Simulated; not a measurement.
# SrRhN2: from a guess to a relaxed structure, part 3 of 4

Aim: relax a trial structure of SrRhN2 and see where it ends.

DFT PBE, scalar-relativistic, plane waves, PAW. Earlier steps stand in the parts before.

## 4. Relaxation on the finer mesh

The end of the coarse run is the new start.

input.yaml

```yaml
crystal:
  lattice:
    - [4.3874150849, 0.0, 0.0]
    - [0.0, 4.3874150849, 0.0]
    - [0.0, 0.0, 29.589792]
  atoms:
    - { symbol: Sr, position: [0.5, 0.5, 0.2872612285] }
    - { symbol: Rh, position: [0.0, 0.0, 0.2872612285] }
    - { symbol: "N", position: [0.0, 0.0, 0.3458596792], spin: 0.39 }
    - { symbol: "N", position: [0.0, 0.0, 0.2286627778], spin: 0.39 }
  periodic: [true, true, false]
basis:
  ecutwfc: 420
kpoints:
  mp_grid: { grid: [10, 10, 1] }
hamiltonian:
  xc: pbe
scf:
  occupations: { method: gaussian, width: 0.1 }
output:
  forces: true
  stress: true
  eigenvalues: true
  populations: true
  write_density: true
  write_potential: true
  elf: true
  volumetric_format: npy
magnetization:
  spin_polarized: true
relax:
  adjacent_minimum: "off"
  f_tol: 0.01
  max_steps: 80
  cell: { stress_2d_tol: 0.02 }
```

On the command line:

```
$ dft run input.yaml --threads 1 --pin off --max-ram 2560MiB --backend cpu --events-out ev --progress --plain --runs-dir out
```

What it wrote:

```text
Warning: crystal.periodic: the lattice vector that does not repeat stood 0.000° off the slab's normal, 29.590 Å along it as the deck builds it. The run solves the slab on a vector along the normal, 30.736 Å long, with every atom where it was (on the deck's vector they left 26.12 Å outside them, and the widest stretch free of ions among them is 1.73 Å). A fractional position that the run reports is one of the run's cell, which starts as this one, and not of the deck's: it goes into a deck with that cell's vectors. The slab on that cell runs as it stands in a deck that lists each atom with its symbol and moment, types crystal.periodic and leaves out crystal.checkpoint, crystal.saddle_side, crystal.structure_sha256, crystal.space_group, crystal.setting, crystal.reduce_to_primitive, crystal.supercell, crystal.defects and each atom's wyckoff. Where those keys changed the vectors of the plane, lay the indices of each lattice_plane and lattice_line anew on these rows. Along the normal they count this vector already. An outside_sphere can name other atoms there (type this run's as sites). In the order of the run's atom list the slab is: crystal.lattice: [[4.3874150849, 0.0, 0.0], [0.0, 4.3874150849, 0.0], [0.0, 0.0, 30.735663870941018]]; position: [0.5, 0.5, 0.27655169696906345]; position: [0.0, 0.0, 0.27655169696906345]; position: [0.0, 0.0, 0.33296550911302636]; position: [0.0, 0.0, 0.22013788482510055];
Warning: RAYON_NUM_THREADS=1 ignored (pool sized by the plan → 1); use --threads N
crystal.periodic: the lattice vector that does not repeat stood 0.000° off the slab's normal, 29.590 Å along it as the deck builds it. The run solves the slab on a vector along the normal, 30.736 Å long, with every atom where it was (on the deck's vector they left 26.12 Å outside them, and the widest stretch free of ions among them is 1.73 Å). A fractional position that the run reports is one of the run's cell, which starts as this one, and not of the deck's: it goes into a deck with that cell's vectors. The slab on that cell runs as it stands in a deck that lists each atom with its symbol and moment, types crystal.periodic and leaves out crystal.checkpoint, crystal.saddle_side, crystal.structure_sha256, crystal.space_group, crystal.setting, crystal.reduce_to_primitive, crystal.supercell, crystal.defects and each atom's wyckoff. Where those keys changed the vectors of the plane, lay the indices of each lattice_plane and lattice_line anew on these rows. Along the normal they count this vector already. An outside_sphere can name other atoms there (type this run's as sites). In the order of the run's atom list the slab is: crystal.lattice: [[4.3874150849, 0.0, 0.0], [0.0, 4.3874150849, 0.0], [0.0, 0.0, 30.735663870941018]]; position: [0.5, 0.5, 0.27655169696906345]; position: [0.0, 0.0, 0.27655169696906345]; position: [0.0, 0.0, 0.33296550911302636]; position: [0.0, 0.0, 0.22013788482510055];
Engine: dft, x86_64-unknown-linux-gnu
Pseudopotentials: kind: paw
Pseudopotential: Sr, paw, valence charge 10, recommended cutoff 420 eV (normal), Sr.paw
Pseudopotential: Rh, paw, valence charge 17, recommended cutoff 420 eV (normal), Rh.paw
Pseudopotential: N, paw, valence charge 5, recommended cutoff 420 eV (normal), N.paw
Functional definition: PBE
  parameter kappa = 0.804
  parameter beta = 0.06672455060314922
  exchange = pbe_x(kappa = kappa, mu = beta*pi^2/3)
  correlation = pbe_c(beta = beta)
Crystal: 4 atoms, lattice volume = 591.643 Å³
Basis set: ecut = 420 eV, 11639 PW (Γ), exchange–correlation on 60×60×432 points (8 copies of the dense FFT grid, shifted against one another)
Bands: 23, of which v1, the nominal top of the filled ones, is band 19 counted from 1 (18 counted from 0)
Symmetry: 16 space group operations
Space group: P4/mmm (ITA 123), of the structure as read, at distance tolerance 8.4e-5 Å
Magnetic group: BNS 123.339 (UNI 999), of the structure as read, at distance tolerance 8.4e-5 Å
k-points: 21 of 100
Non-local potential: Sr, projectors of the file, l = 0: 3, l = 1: 2, l = 2: 2
Non-local potential: Rh, projectors of the file, l = 0: 3, l = 1: 2, l = 2: 2, l = 3: 1
Non-local potential: N, projectors of the file, l = 0: 2, l = 1: 2, l = 2: 1
PAW form: soft (Blöchl's): semilocal exchange-correlation on the pseudo side does not see the compensation charge
PAW one-centre angular grid: Sr, 110 points (default); XC on 64 Gauss nodes
PAW one-centre angular grid: Rh, 590 points (default); XC on 64 Gauss nodes
PAW one-centre angular grid: N, 110 points (default); XC on 64 Gauss nodes
Initial density: superposition of atomic densities (neutral atoms: chi_scale 0, normalization atom)
Starting moments: Σ|m| = 0.78 μB on 2 of 4 sites
Initial wavefunctions: pseudopotential atomic-orbital guess
Functional: x = pbe(κ = 0.804, μ = 0.2195149727645171), c = pbe(β = 0.06672455060314922)
SCF iter   1: F=—  HF=-10708.736054 eV  |F-HF|=—  |Δ(HF+E_count)|=         —  Δρ=1.96e-2 (↑1.96e-2 ↓1.53e-2)  dr2=4.83e0  dr2_m=2.80e-1  M=1.000 μB ∫|m|=1.047 μB  β_m=0.30  ethr=3.10e-3  ⟨swp⟩=16.6  Hψ=8544  notcnv=0
Mixer restart at iter 1: flushing history
preconditioner: auto → Resta (q_TF=auto, 1.719 Å⁻¹)  ε∞=1.6  [insulator: Δε(μ)=0.542 eV  Ē_g=10.212 eV  σ=0.100 eV  W_gap=1.00  n_scr=52 (ndim 8)  ℏωp=7.9 eV  f_vac=0.782  D(μ)=0.00/eV (n_scr^D=0)  ε∞_Penn≈1.6  vacuum switching on, ρ_ref=7.6e-3 e/Å³]
spin=Collinear: Resta preconditioning applied to the charge; magnetization (m = ρ↑ − ρ↓) channel mixes plain (no charge-response kernel on spin).
SCF iter   2: F=—  HF=-10710.544737 eV  |F-HF|=—  |Δ(HF+E_count)|=    1.81e0  Δρ=1.03e-2 (↑1.03e-2 ↓7.50e-3)  dr2=1.01e0  dr2_m=1.39e-1  M=1.000 μB ∫|m|=1.075 μB  β_m=0.37  ethr=3.10e-3  ⟨swp⟩=3.6  Hψ=2417  notcnv=0
SCF iter   3: F=—  HF=-10710.972426 eV  |F-HF|=—  |Δ(HF+E_count)|=   4.28e-1  Δρ=6.76e-3 (↑6.76e-3 ↓5.43e-3)  dr2=5.29e-1  dr2_m=4.91e-2  M=1.000 μB ∫|m|=1.101 μB  β_m=0.43  ethr=2.74e-3  ⟨swp⟩=4.4  Hψ=1996  notcnv=0
SCF iter   4: F=—  HF=-10711.325281 eV  |F-HF|=—  |Δ(HF+E_count)|=   3.53e-1  Δρ=1.59e-3 (↑1.37e-3 ↓1.59e-3)  dr2=2.40e-2  dr2_m=2.31e-3  M=1.000 μB ∫|m|=1.106 μB  β_m=0.56  ethr=1.43e-3  ⟨swp⟩=4.4  Hψ=2323  notcnv=0
SCF iter   5: F=—  HF=-10711.330729 eV  |F-HF|=—  |Δ(HF+E_count)|=         —  Δρ=4.47e-4 (↑3.38e-4 ↓4.47e-4)  dr2=1.95e-3  dr2_m=1.07e-4  M=1.000 μB ∫|m|=1.119 μB  β_m=0.56  ethr=6.50e-5  ⟨swp⟩=3.3  Hψ=2315  notcnv=0
SCF iter   6: F=—  HF=-10711.331454 eV  |F-HF|=—  |Δ(HF+E_count)|=   7.24e-4  Δρ=1.65e-4 (↑1.03e-4 ↓1.65e-4)  dr2=1.13e-4  dr2_m=4.57e-5  M=1.000 μB ∫|m|=1.124 μB  β_m=0.73  ethr=5.28e-6  ⟨swp⟩=3.1  Hψ=1948  notcnv=0
SCF iter   7: F=—  HF=-10711.331629 eV  |F-HF|=—  |Δ(HF+E_count)|=   1.76e-4  Δρ=3.99e-5 (↑1.83e-5 ↓3.99e-5)  dr2=1.54e-5  dr2_m=2.98e-6  M=1.000 μB ∫|m|=1.127 μB  β_m=0.81  ethr=3.05e-7  ⟨swp⟩=3.2  Hψ=2061  notcnv=0
SCF iter   8: F=—  HF=-10711.331674 eV  |F-HF|=—  |Δ(HF+E_count)|=   4.49e-5  Δρ=1.93e-5 (↑1.93e-5 ↓1.27e-5)  dr2=6.19e-6  dr2_m=1.82e-7  M=1.000 μB ∫|m|=1.128 μB  β_m=0.70  ethr=4.17e-8  ⟨swp⟩=3.0  Hψ=1851  notcnv=0
SCF iter   9: F=—  HF=-10711.331674 eV  |F-HF|=—  |Δ(HF+E_count)|=   8.90e-8  Δρ=3.67e-6 (↑3.44e-6 ↓3.67e-6)  dr2=1.52e-8  dr2_m=6.26e-8  M=1.000 μB ∫|m|=1.128 μB  β_m=0.83  ethr=1.67e-8  ⟨swp⟩=2.5  Hψ=1549  notcnv=0
SCF iter  10: F=—  HF=-10711.331674 eV  |F-HF|=—  |Δ(HF+E_count)|=   2.95e-8  Δρ=1.17e-6 (↑1.17e-6 ↓7.31e-7)  dr2=8.74e-9  dr2_m=2.92e-9  M=1.000 μB ∫|m|=1.128 μB  β_m=0.84  ethr=4.10e-11  ⟨swp⟩=4.0  Hψ=2665  notcnv=0
iter 11 did not close the SCF: its close was put off until two iterations running show no level that it waits for move by more than its bar (scf_convergence_deferred on its scf_iter line)
SCF iter  11: F=-10711.331674 eV  HF=-10711.331674 eV  |F-HF|=3.04e-10  |Δ(HF+E_count)|=  3.95e-10  Δρ=2.15e-7 (↑2.15e-7 ↓1.17e-7)  dr2=4.10e-10  dr2_m=8.57e-11  M=1.000 μB ∫|m|=1.128 μB  β_m=0.90  ethr=2.36e-11  ⟨swp⟩=16.3  Hψ=10640  notcnv=0
iter 12 did not close the SCF: its close was put off until two iterations running show no level that it waits for move by more than its bar (scf_convergence_deferred on its scf_iter line)
SCF iter  12: F=-10711.331674 eV  HF=-10711.331674 eV  |F-HF|=2.00e-11  |Δ(HF+E_count)|=  1.24e-10  Δρ=5.15e-8 (↑2.85e-8 ↓5.15e-8)  dr2=2.43e-11  dr2_m=4.07e-12  M=1.000 μB ∫|m|=1.128 μB  β_m=0.95  ethr=1.11e-12  ⟨swp⟩=7.6  Hψ=6203  notcnv=0
SCF iter  13: F=-10711.331674 eV  HF=-10711.331674 eV  |F-HF|=1.15e-10  |Δ(HF+E_count)|=  1.82e-11  Δρ=5.66e-8 (↑5.66e-8 ↓5.54e-8)  dr2=1.15e-10  dr2_m=6.84e-13  M=1.000 μB ∫|m|=1.128 μB  ethr=1.00e-12  ⟨swp⟩=7.5  Hψ=5712  notcnv=0
SCF 1 converged in 13 iterations: F = -10711.331674 eV  dr2 = 1.15e-10
relax step   1: F+E_penalty+E_count = -10711.33167413 eV  Δ(F+E_penalty+E_count) = +0.000e0 eV  max|allowed force component| = 5.784e-3 eV/Å  Δτ_max = 0.0000 Å  P = +0.150 N/m  Ω = 591.643 Å³  fix = [c, alpha, beta]  reactions: c +0.000 N/m  (13 SCF iters, dr2 threshold 1.00e-7 eV, accepted)
[... 17 lines left out ...]
relax step   2: F+E_penalty+E_count = -10711.33167309 eV  Δ(F+E_penalty+E_count) = +1.040e-6 eV  max|allowed force component| = 3.983e-3 eV/Å  Δτ_max = 0.0001 Å  P = +0.061 N/m  Ω = 593.905 Å³  energy of the carried Pulay correction = -4.857e-4 eV  fix = [c, alpha, beta]  reactions: c +0.000 N/m  (6 SCF iters, dr2 threshold 3.09e-8 eV, accepted)
[... 15 lines left out ...]
relax step   3: F+E_penalty+E_count = -10711.33143568 eV  Δ(F+E_penalty+E_count) = +2.374e-4 eV  max|allowed force component| = 4.530e-4 eV/Å  Δτ_max = 0.0001 Å  P = +0.001 N/m  Ω = 595.476 Å³  energy of the carried Pulay correction = -8.219e-4 eV  fix = [c, alpha, beta]  reactions: c +0.000 N/m  (7 SCF iters, dr2 threshold 5.15e-9 eV, accepted)
[... 15 lines left out ...]
relax step   4: F+E_penalty+E_count = -10711.33225851 eV  Δ(F+E_penalty+E_count) = -8.228e-4 eV  max|allowed force component| = 5.968e-4 eV/Å  Δτ_max = 0.0000 Å  P = +0.008 N/m  Ω = 595.476 Å³  fix = [c, alpha, beta]  reactions: c +0.000 N/m  stress off target by 8.42e-3 N/m on what of the cell is left free  SCF on the basis re-selected at this cell (its energy is not comparable with the rows above)  (9 SCF iters)
basis re-selected at this cell: Δ(F+E_penalty+E_count) = -8.228e-4 eV, ΔP = +0.008 N/m vs the last step (what re-selecting the basis moved, of the pressure what is left beyond the Pulay correction that the steps carried, after the strain that the cell walked since its last selection, with what the two solves' SCF thresholds leave and, on support functions, any second-order correction that the steps lacked; it is no measure of the basis error at this ecutwfc). This SCF's stress stands 8.42e-3 N/m from its target on what of the cell is left free (relax.cell.stress_2d_tol is 2.00e-2 N/m) and its largest allowed force component is 5.97e-4 eV/Å (relax.f_tol is 1.00e-2 eV/Å): within both
WARN: The output density's exchange-correlation potential varies sharply where the density is thin. Do not read a vacuum level from v_tot or v_xc, or from such a field of the output density. On a cell that repeats whose density bears no net charge and no dipole along the vacuum's axis use v_es (v_loc + v_h of the components); under efield.dipole_correction with no amplitude use v_es + v_field, which holds any external_charges[].barrier, or the levels of the report's work_function block, which leave it out; under a non-zero efield.amplitude the vacuum is tilted and has no level; on a cell that repeats and bears such a dipole with no correction it is tilted too, and efield.dipole_correction with no amplitude gives each side of its ramp a level where efield: is served; in a cell that repeats whose density bears a net charge (total_charge, or a fill off its count) it is curved and has none; of a slab under crystal.periodic whose density bears no net charge use v_es, which has a level on each side, short of where the two are joined; of another it falls or rises all the way out and has none; of a slab beside external_charges read slab_vacuum_level instead, which it has where they leave it neutral. The grid or the basis barely resolves most such structure, and the values can differ between equally converged runs; as a rule a tighter scf.convergence.dr2_threshold does not remove it. Where the density itself ripples (under the LDA too) a higher basis.ecutwfc lessens it. The files hold the spikes' plane waves up to the density's cutoff. Files: v_tot_of_output_density and the like, and their columns of v_z.tsv (output.write_potential); v_xc_of_output_density and the like, and their columns of v_comp_z.tsv (output.write_potential_components). Measured: with its Gaussian average of σ = 0.25 Å subtracted twice, the exchange-correlation potential is over 0.1 eV at 699 of the grid points where the equally averaged density (valence and model cores) is under 1e-3 e/Å³, and 0.645 eV at the most among them, at an averaged density of 2.9e-7 e/Å³. The input density's (outcome.potential() and, of a run that writes arrays, v_tot and v_xc) is over 0.1 eV, so measured, at 583 points of its own thin density, 0.640 eV at the most. See output.write_potential in the manual, Limitations
SCF converged after 9 iterations
Magnetization: 1.0000 μB (19.0000 up, 18.0000 down)
Absolute magnetization: 1.1442 μB (∫|ρ↑−ρ↓|, with the PAW one-centre terms)
Spin contamination: 0.0070 ħ² per cell (⟨S²⟩ above its minimum at these occupations)
Per-site moments (μB) at R_I (Å): [(-0.007795931012351574, 1.2838662753400851), (-0.016087733118178155, 0.7151301123400551), (0.3598679272682359, 0.7151301123400551), (0.3598679272682362, 0.7151301123400551)]
Free energy (F): -10711.332259 eV
Harris-Foulkes:  -10711.332259 eV  (|F-HF|=8.91e-11)
Internal energy: -10711.327653 eV  (E = F + TS)
E sigma→0 (E₀):  -10711.329956 eV
Entropy (-TS):   -0.004606 eV (-1.151 meV/atom)
Fermi energy:    -5.614548 eV
--- Per-component energies (eV) ---
  E_band       = -917.349850
  E_kinetic    = 1060.834526
  E_local      = -45951.704654  (includes V_loc(G=0)·N_el)
  E_nonlocal   = 648.231573
  E_hartree    = 22128.040093
  E_xc         = -509.430597
  E_vxc        = -584.902194  (∫ρ·V_xc dr)
  E_paw        = -6532.778318  (= ΣΔE_a)
  E_vpaw       = -345.890390  (= ΣTr[D̂ρ^β])
  E_aug_tail   = 0.001105  (compensation charges beyond the density's cutoff)
  E_ewald      = 18445.478620
  E_smearing   = -0.004606  (= −TS)
  E_closure    = -0.000000  (closes the sum)
  Σ components = -10711.332259   (vs F -10711.332259, Δ=0.00e0)
--- Forces (eV/Å), atoms counted from 1 ---
  atom   1  Sr     0.00000000     0.00000000     0.00000000
  atom   2  Rh     0.00000000     0.00000000     0.00000000
  atom   3  N      0.00000000     0.00000000    -0.00059685
  atom   4  N      0.00000000     0.00000000     0.00059685
  max |Σ_I F_I| component: 5.44e-29 eV/Å
--- 2D stress c σ (N/m, compression-positive) ---
        0.008421       0.000000       0.000000
        0.000000       0.008421       0.000000
        0.000000       0.000000       0.000000
  P = ½ c Tr σ = 0.0084 N/m
--- Band table (eV; the first three rows and the last of 42) ---
  k-point 0 ↑: bands = ["-84.6088", "-53.5364", "-52.0185", "-52.0185", "-40.8071", "-22.9023", "-22.7079", "-22.7079", "-20.0875", "-18.1711", "-10.7179", "-10.1392", "-10.1392", "-7.9315", "-7.7631", "-7.7047", "-6.9674", "-6.9674", "-6.9328", "-3.6792", "-3.6792", "-2.1286", "-1.4360"]
  k-point 1 ↑: bands = ["-84.6088", "-53.5364", "-52.0186", "-52.0185", "-40.8067", "-22.9014", "-22.7183", "-22.7088", "-20.0844", "-18.1700", "-10.7066", "-10.1512", "-10.1355", "-7.8967", "-7.7297", "-7.6743", "-6.9693", "-6.9381", "-6.9299", "-3.7128", "-3.6760", "-2.0591", "-1.4910"]
  k-point 2 ↑: bands = ["-84.6088", "-53.5364", "-52.0188", "-52.0185", "-40.8055", "-22.8992", "-22.7453", "-22.7114", "-20.0762", "-18.1671", "-10.6772", "-10.1824", "-10.1260", "-7.8161", "-7.6367", "-7.6219", "-6.9775", "-6.9220", "-6.7948", "-3.7942", "-3.6676", "-1.8819", "-1.7440"]
  k-point 20 ↓: bands = ["-84.6220", "-53.5329", "-52.0418", "-52.0418", "-40.8057", "-22.8883", "-22.7867", "-22.7867", "-19.3654", "-17.4022", "-10.1970", "-10.1970", "-9.7439", "-7.7519", "-7.1418", "-7.1418", "-7.1214", "-6.1131", "-5.3991", "-3.7557", "-3.7557", "-1.3695", "-0.8924"]
--- Relaxed structure (3 steps of the walk, 3 accepted, 1 SCFs on fresh bases) ---
  F+E_penalty+E_count = -10711.33225851 eV   max|allowed force component| = 5.968e-4 eV/Å   (the final SCF, on the basis selected at the relaxed cell)
  cell:  # Å, volume = 595.4760 Å³
    - [4.401602663901525, 1.006535725926308e-34, 0.0]
    - [1.006535725926308e-34, 4.401602663901525, 0.0]
    - [0.0, 0.0, 30.735663870941018]
  atoms:
    - { symbol: Sr, position: [0.49999999999999994, 0.49999999999999994, 0.2765516969690634] }
    - { symbol: Rh, position: [-1.0276564747407532e-36, 8.573572023256732e-38, 0.2765516969690634] }
    - { symbol: N, position: [3.4277542835169002e-37, -8.573572023256732e-38, 0.3329568152859346] }
    - { symbol: N, position: [3.4277542835169002e-37, -8.573572023256732e-38, 0.22014657865219217] }
--- Löwdin populations: 4 sites ---
  site symbol       q [e]    m [muB]
     0     Sr      8.4118    -0.0143
     1     Rh     17.0376    -0.0435
     2      N      5.6022     0.5376
     3      N      5.6022     0.5376
  spilling = 0.009360 (of n_electrons = 37.000000)
```

Wall time 9.6 min (1 thread of Intel Xeon at 2.50GHz (Skylake/Cascade Lake), shared host); peak memory 1 GiB.

Relaxation path:

| step | energy from step 1 (eV/cell) | largest force component (eV/Å) | area (Å²) |
| --- | --- | --- | --- |
| 1 | 0.0000 | 0.0058 | 19.249 |
| 2 | 0.0000 | 0.0040 | 19.323 |
| 3 | 0.0002 | 0.0005 | 19.374 |
| 4 | -0.0006 | 0.0006 | 19.374 |

Step 1 is the start. The plane-wave basis is chosen anew at step 4, where the geometry repeats and the energy can jump. The program itself set the box along c to 30.7 Å, to cut off the images.

|  | before | after |
| --- | --- | --- |
| a (Å) | 4.387 | 4.402 |
| b (Å) | 4.387 | 4.402 |
| γ (°) | 90.0 | 90.0 |
| area (Å²/atom) | 4.81 | 4.84 |
| thickness between outermost nuclei (Å) | 3.47 | 3.47 |
| shortest distance (Å) | 1.734 | 1.734 |
| layer group | p4/mmm (No. 61) | p4/mmm (No. 61) |

By site:

| atom | moment in the atom's sphere (μB) | Löwdin electrons |
| --- | --- | --- |
| Sr1 | -0.01 | 8.41 |
| Rh2 | -0.02 | 17.04 |
| N3 | 0.36 | 5.60 |
| N4 | 0.36 | 5.60 |

The Löwdin counts miss 0.35 of the 37 electrons, which the atomic orbitals do not span, so they are no charges.

Density in a lattice plane of the grid's cell (edges 4.40 and 30.74 Å, at 0.000 of the third edge), which holds Rh and N.

Values in e/Å³, 12 rows by 6 columns:
```
0.00 0.00 0.00 0.00 0.00 0.00
0.00 0.00 0.00 0.00 0.00 0.00
0.00 0.00 0.00 0.00 0.00 0.00
0.00 0.00 0.00 0.00 0.00 0.00
0.00 0.00 0.00 0.00 0.00 0.00
0.00 0.00 0.00 0.00 0.00 0.00
0.00 0.00 0.00 0.00 0.00 0.00
3.62 0.85 0.05 0.01 0.05 0.85
2.35 0.56 0.09 0.03 0.09 0.56
0.02 0.01 0.00 0.00 0.00 0.01
0.00 0.00 0.00 0.00 0.00 0.00
0.00 0.00 0.00 0.00 0.00 0.00
```
Columns run along the first of these edges and rows up along the second, over one cell in 6 and 12 even steps from the bottom left corner. Atoms in the plane (fractional): Rh at (1.00, 0.28), N at (0.00, 0.33), N at (0.00, 0.22).

ELF in the same plane.

Values, 12 rows by 6 columns:
```
0.00 0.00 0.00 0.00 0.00 0.00
0.00 0.00 0.00 0.00 0.00 0.00
0.00 0.00 0.00 0.00 0.00 0.00
0.00 0.00 0.00 0.00 0.00 0.00
0.00 0.00 0.00 0.00 0.00 0.00
0.00 0.00 0.00 0.00 0.00 0.00
0.03 0.02 0.00 0.00 0.00 0.02
0.11 0.81 0.26 0.01 0.26 0.81
0.40 0.26 0.30 0.08 0.30 0.26
0.41 0.25 0.03 0.00 0.03 0.25
0.00 0.00 0.00 0.00 0.00 0.00
0.00 0.00 0.00 0.00 0.00 0.00
```
Columns run along the first of these edges and rows up along the second, over one cell in 6 and 12 even steps from the bottom left corner. Atoms in the plane (fractional): Rh at (1.00, 0.28), N at (0.00, 0.33), N at (0.00, 0.22).

Both are smooth fields of the valence electrons: close to the nuclei they are not physical.

Spin density (up less down) in a lattice plane of the grid's cell (edges 4.40 and 30.74 Å, at 0.000 of the third edge), which holds Rh and N.

Values in e/Å³, 12 rows by 6 columns:
```
0.00 0.00 0.00 0.00 0.00 0.00
0.00 0.00 0.00 0.00 0.00 0.00
0.00 0.00 0.00 0.00 0.00 0.00
0.00 0.00 0.00 0.00 0.00 0.00
0.00 0.00 0.00 0.00 0.00 0.00
0.00 0.00 0.00 0.00 0.00 0.00
0.00 0.00 0.00 0.00 0.00 0.00
0.53 0.01 0.00 0.00 0.00 0.01
0.06 0.01 0.00 0.00 0.00 0.01
0.01 0.00 0.00 0.00 0.00 0.00
0.00 0.00 0.00 0.00 0.00 0.00
0.00 0.00 0.00 0.00 0.00 0.00
```
Columns run along the first of these edges and rows up along the second, over one cell in 6 and 12 even steps from the bottom left corner. Atoms in the plane (fractional): Rh at (1.00, 0.28), N at (0.00, 0.33), N at (0.00, 0.22).

The highest ELF values outside the cores: 0.91 beside N, off the lines to its neighbours, 0.7 Å from N.

(Part 3 of 4 ends here.)
